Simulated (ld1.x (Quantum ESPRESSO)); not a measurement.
# Ta: generating and testing a PAW potential

Do these settings give a usable potential? It is generated, then checked for transferability, scattering, ghosts and hardness.

The numbers are computed with ld1.x (Quantum ESPRESSO) 7.5 (PBE, scalar-relativistic, spin-unpolarised reference atom).

## Step 1: Settings

The settings as typed:

- element: tantalum (Ta, Z = 73)
- type: PAW
- frozen core: [Kr] 4d10
- valence charge: 27
- reference configuration: 4f14 5s2 5p6 5d3 6s0.5 6p0 (charge +1.5)
- partial waves: 5s (bound): rcut 1.60, rcutus 1.80 bohr; 6s (bound): rcut 1.60, rcutus 1.80 bohr; 5p (bound): rcut 2.15, rcutus 2.30 bohr; 6p (bound, empty): rcut 2.15, rcutus 2.30 bohr; 5d (bound): rcut 2.10, rcutus 2.50 bohr; 5d channel at -0.65 Ry: rcut 2.10, rcutus 2.50 bohr; 4f (bound): rcut 0.70, rcutus 0.80 bohr; 4f channel at -1.5 Ry: rcut 0.70, rcutus 0.80 bohr
- local potential: all-electron potential smoothed inside 1.00 bohr (lloc = -1)
- core correction: Bessel-smoothed model core inside 0.75 bohr
- augmentation charge: BESSEL, radius 0.65 bohr

The nodes and maxima of the atom's own shells, from an earlier all-electron run, set the scale for the radii.

All-electron outer shells of the reference configuration (PBE, scalar-relativistic, ld1.x):

```
shell  level (eV)  outermost node (bohr)  outermost maximum (bohr)
   4p     -412.19                   0.24                      0.45
   4d     -233.45                   0.22                      0.46
   5s      -84.25                   0.54                      0.98
   5p      -50.66                   0.58                      1.13
   4f      -35.95                      –                      0.44
   6s      -14.95                   1.32                      2.61
   5d      -14.29                   0.65                      1.56
   6p       -9.50                   1.57                      3.35
```

## Step 2: The generation run

The input, Ta.in:

```
 &input
   title='Ta', zed=73., rel=1, dft='PBE', iswitch=3,
   config='[Xe] 4f14 5d3 6s0.5 6p0',
   nld=4, rlderiv=2.70, eminld=-8.0, emaxld=5.0, deld=0.04
 /
 &inputp
   pseudotype=3, lpaw=.true., tm=.true., lloc=-1, rcloc=1.00,
   nlcc=.true., new_core_ps=.true., rcore=0.75,
   which_augfun='BESSEL', rmatch_augfun=0.65,
   file_pseudopw='Ta.UPF', file_wfcaegen='ae.wfc', file_wfcncgen='nc.wfc', file_beta='beta', file_chi='chi', file_wfcusgen='us.wfc'
 /
8
5S  1  0   2.00   0.00  1.60  1.80  0.0
6S  2  0   0.50   0.00  1.60  1.80  0.0
5P  2  1   6.00   0.00  2.15  2.30  0.0
6P  3  1   0.00   0.00  2.15  2.30  0.0
5D  3  2   3.00   0.00  2.10  2.50  0.0
5D  3  2   0.00  -0.65  2.10  2.50  0.0
4F  4  3  14.00   0.00  0.70  0.80  0.0
4F  4  3   0.00  -1.50  0.70  0.80  0.0
 &test
   configts(1)='4f14 5s2 5p6 5d3 6s0.5 6p0'
 /
```

On the command line:

```console
$ ld1.x < Ta.in > Ta.out
```

What the program wrote to Ta.out (without the banner and most projector matrices):

```text
     Program LD1 v.7.5
     --------------------------- All-electron run ----------------------------

     Ta
     scalar relativistic calculation

     atomic number is 73.00
     dft =PBE   lsd =0 sic =0 latt =0  beta=0.20 tr2=1.0E-14
     Exchange-correlation= PBE
                           (   1   4   3   4   0   0   0)
     mesh =1273 r(mesh) = 100.43799 a.u. xmin = -7.00 dx = 0.01250
     1 Ry =  13.60569312 eV, c = 137.03599908

     n l     nl                  e(Ry)          e(Ha)          e(eV)
     1 0     1S 1( 2.00)     -4952.5939     -2476.2970    -67383.4731
     2 0     2S 1( 2.00)      -851.5827      -425.7914    -11586.3730
     2 1     2P 1( 6.00)      -746.3045      -373.1522    -10153.9898
     3 0     3S 1( 2.00)      -195.7216       -97.8608     -2662.9280
     3 1     3P 1( 6.00)      -164.4140       -82.2070     -2236.9664
     4 0     4S 1( 2.00)       -40.5637       -20.2819      -551.8978
     4 1     4P 1( 6.00)       -30.2957       -15.1479      -412.1945
     3 2     3D 1(10.00)      -127.9082       -63.9541     -1740.2801
     5 0     5S 1( 2.00)        -6.1922        -3.0961       -84.2488
     5 1     5P 1( 6.00)        -3.7236        -1.8618       -50.6627
     4 2     4D 1(10.00)       -17.1583        -8.5791      -233.4499
     4 3     4F 1(14.00)        -2.6426        -1.3213       -35.9545
     5 2     5D 1( 3.00)        -1.0506        -0.5253       -14.2936
     6 0     6S 1( 0.50)        -1.0990        -0.5495       -14.9524
     6 1     6P 1( 0.00)        -0.6984        -0.3492        -9.5027

     final scf error:  8.0E-15 reached in  32 iterations

     Etot =  -31208.017645 Ry,  -15604.008822 Ha, -424606.711048 eV

     Ekin =   34295.080298 Ry,   17147.540149 Ha,  466608.338157 eV
     Encl =  -77022.469018 Ry,  -38511.234509 Ha,-1047944.077040 eV
     Eh   =   12149.015963 Ry,    6074.507981 Ha,  165295.782933 eV
     Exc  =    -629.644886 Ry,    -314.822443 Ha,   -8566.755098 eV

     normalization and overlap integrals

     s(1S/1S) =  1.000000  <r> =   0.0187  <r2> =    0.0005  r(max) =   0.0116
     s(2S/2S) =  1.000000  <r> =   0.0789  <r2> =    0.0074  r(max) =   0.0670
     s(2P/2P) =  1.000000  <r> =   0.0706  <r2> =    0.0061  r(max) =   0.0549
     s(3S/3S) =  1.000000  <r> =   0.2048  <r2> =    0.0479  r(max) =   0.1891
     s(3P/3P) =  1.000000  <r> =   0.2049  <r2> =    0.0487  r(max) =   0.1868
     s(4S/4S) =  1.000000  <r> =   0.4587  <r2> =    0.2376  r(max) =   0.4315
     s(4P/4P) =  1.000000  <r> =   0.4877  <r2> =    0.2706  r(max) =   0.4480
     s(3D/3D) =  1.000000  <r> =   0.1856  <r2> =    0.0404  r(max) =   0.1529
     s(5S/5S) =  1.000000  <r> =   1.1004  <r2> =    1.3617  r(max) =   0.9847
     s(5P/5P) =  1.000000  <r> =   1.2927  <r2> =    1.8967  r(max) =   1.1298
     s(4D/4D) =  1.000000  <r> =   0.5231  <r2> =    0.3172  r(max) =   0.4593
     s(4F/4F) =  1.000000  <r> =   0.6393  <r2> =    0.5206  r(max) =   0.4424
     s(5D/5D) =  1.000000  <r> =   2.0419  <r2> =    4.9520  r(max) =   1.5637
     s(6S/6S) =  1.000000  <r> =   2.9787  <r2> =    9.9713  r(max) =   2.6105
     s(6P/6P) =  1.000000  <r> =   3.8208  <r2> =   16.4249  r(max) =   3.3519

     ------------------------ End of All-electron run ------------------------

     --------------------- Generating PAW atomic setup --------------------

      Generating local potential from pseudized AE potential:
      Matching radius rcloc =   1.0000

      Local pseudo, rcloc= 1.010 Estimated cut-off energy=    24.04 Ry

      Computing core charge for nlcc:

       r > 0.76 : true rho core
      Core charge pseudized with two Bessel functions
      Integrated core pseudo-charge :  23.35
      Wfc-us  5S rcutus= 1.794  Estimated cut-off energy=    17.24 Ry
      Wfc-us  6S rcutus= 1.794  Estimated cut-off energy=    34.89 Ry
      Wfc-us  5P rcutus= 2.304  Estimated cut-off energy=    16.47 Ry
      Wfc-us  6P rcutus= 2.304  Estimated cut-off energy=    30.99 Ry
      Wfc-us  5D rcutus= 2.483  Estimated cut-off energy=    18.85 Ry
      Wfc-us  5D rcutus= 2.483  Estimated cut-off energy=    21.25 Ry
      Wfc-us  4F rcutus= 0.806  Estimated cut-off energy=   242.72 Ry
      Wfc-us  4F rcutus= 0.806  Estimated cut-off energy=   250.25 Ry

     Required augmentation: BESSEL   radius:    0.650000
     Suggested rho cutoff for augmentation: 363.85 Ry

     Estimated PAW energy =-1227.385484 Ryd

     The PAW screened D coefficients
    22.89750    13.65378     0.00000     0.00000     0.00000     0.00000
     0.00000     0.00000
    13.65378     7.85971     0.00000     0.00000     0.00000     0.00000
     0.00000     0.00000
     0.00000     0.00000     0.35505     3.68414     0.00000     0.00000
     0.00000     0.00000
     0.00000     0.00000     3.68414     4.46725     0.00000     0.00000
     0.00000     0.00000
     0.00000     0.00000     0.00000     0.00000     0.02737     0.04188
     0.00000     0.00000
     0.00000     0.00000     0.00000     0.00000     0.04188     0.04455
     0.00000     0.00000
     0.00000     0.00000     0.00000     0.00000     0.00000     0.00000
    -9.65445    -5.49254
     0.00000     0.00000     0.00000     0.00000     0.00000     0.00000
    -5.49254    -3.11870

     The PAW descreened D coefficients (US)
   -12.76923   -10.69105     0.00000     0.00000     0.00000     0.00000
     0.00000     0.00000
   -10.69105    -6.89351     0.00000     0.00000     0.00000     0.00000
     0.00000     0.00000
     0.00000     0.00000    25.27111   -15.17119     0.00000     0.00000
     0.00000     0.00000
     0.00000     0.00000   -15.17119   -23.35516     0.00000     0.00000
     0.00000     0.00000
     0.00000     0.00000     0.00000     0.00000    12.13057     8.06757
     0.00000     0.00000
     0.00000     0.00000     0.00000     0.00000     8.06757     5.35192
     0.00000     0.00000
     0.00000     0.00000     0.00000     0.00000     0.00000     0.00000
    11.09975     6.86603
     0.00000     0.00000     0.00000     0.00000     0.00000     0.00000
     6.86603     4.26155

     ------------------- End of pseudopotential generation -------------------

     [... the all-electron block is printed once more ...]


     Computing logarithmic derivative in   2.69342
     Computing logarithmic derivative in   2.69342
     Computing the partial wave expansion
     R is outside the sphere for l=    0 j= 0.00
     R is outside the sphere for l=    0 j= 0.00
     R is outside the sphere for l=    1 j= 0.00
     R is outside the sphere for l=    1 j= 0.00
     R is outside the sphere for l=    2 j= 0.00
     R is outside the sphere for l=    2 j= 0.00
     R is outside the sphere for l=    3 j= 0.00
     R is outside the sphere for l=    3 j= 0.00

     ---------------------- Testing the pseudopotential ----------------------

     Ta
     scalar relativistic calculation

     atomic number is 73.00   valence charge is 27.00
     dft = SLA  PW   PBX  PBC   lsd =0 sic =0 latt =0  beta=0.20 tr2=1.0E-14
     mesh =1273 r(mesh) = 100.43799 xmin = -7.00 dx = 0.01250

     n l     nl             e AE (Ry)        e PS (Ry)    De AE-PS (Ry)
     4 3     4F   1(14.00)       -2.64261       -2.64262        0.00002
     1 0     5S   1( 2.00)       -6.19217       -6.19218        0.00001
     2 1     5P   1( 6.00)       -3.72364       -3.72364       -0.00001
     3 2     5D   1( 3.00)       -1.05056       -1.05056       -0.00000
     2 0     6S   1( 0.50)       -1.09898       -1.09898       -0.00000
     3 1     6P   1( 0.00)       -0.69844       -0.69844        0.00000

     eps = 9.6E-16  iter = 12

     Etot =  -31208.017645 Ry,  -15604.008822 Ha, -424606.711048 eV
     Etotps = -1227.385585 Ry,    -613.692792 Ha,  -16699.431609 eV

     Ekin =    1177.058276 Ry,     588.529138 Ha,   16014.693698 eV
     Encl =   -2390.971571 Ry,   -1195.485786 Ha,  -32530.825461 eV
     Ehrt =     616.172548 Ry,     308.086274 Ha,    8383.454594 eV
     Ecxc =    -629.644838 Ry,    -314.822419 Ha,   -8566.754439 eV
     (Ecc =     -96.395899 Ry,     -48.197949 Ha,   -1311.533018 eV)

     ---------------------- End of pseudopotential test ----------------------
```

Run time: 3.9 s. Hardware: 1 thread of Neoverse-V1, shared host. This counts the later configuration tests of the new file too.

Partial waves on a coarse radial grid (AE all-electron, PS pseudo):

```tsv
r (bohr)	4f AE	4f PS
0.125	0.2690	0.0139
0.250	0.9060	0.1729
0.375	1.2343	0.5684
0.500	1.2490	0.9712
0.625	1.1199	1.0851
0.750	0.9521	0.9527
0.875	0.7896	0.7896
1.000	0.6471	0.6471
1.125	0.5271	0.5271
1.250	0.4282	0.4282
1.375	0.3475	0.3475
1.500	0.2820	0.2820
1.625	0.2291	0.2291
1.750	0.1863	0.1863
1.875	0.1517	0.1517
2.000	0.1237	0.1237
2.125	0.1011	0.1011
2.250	0.0827	0.0827
2.375	0.0677	0.0677
2.500	0.0555	0.0555
2.625	0.0456	0.0456
2.750	0.0374	0.0374
2.875	0.0308	0.0308
3.000	0.0253	0.0253
3.125	0.0209	0.0209
3.250	0.0172	0.0172
```

[end of part 1 of 2]
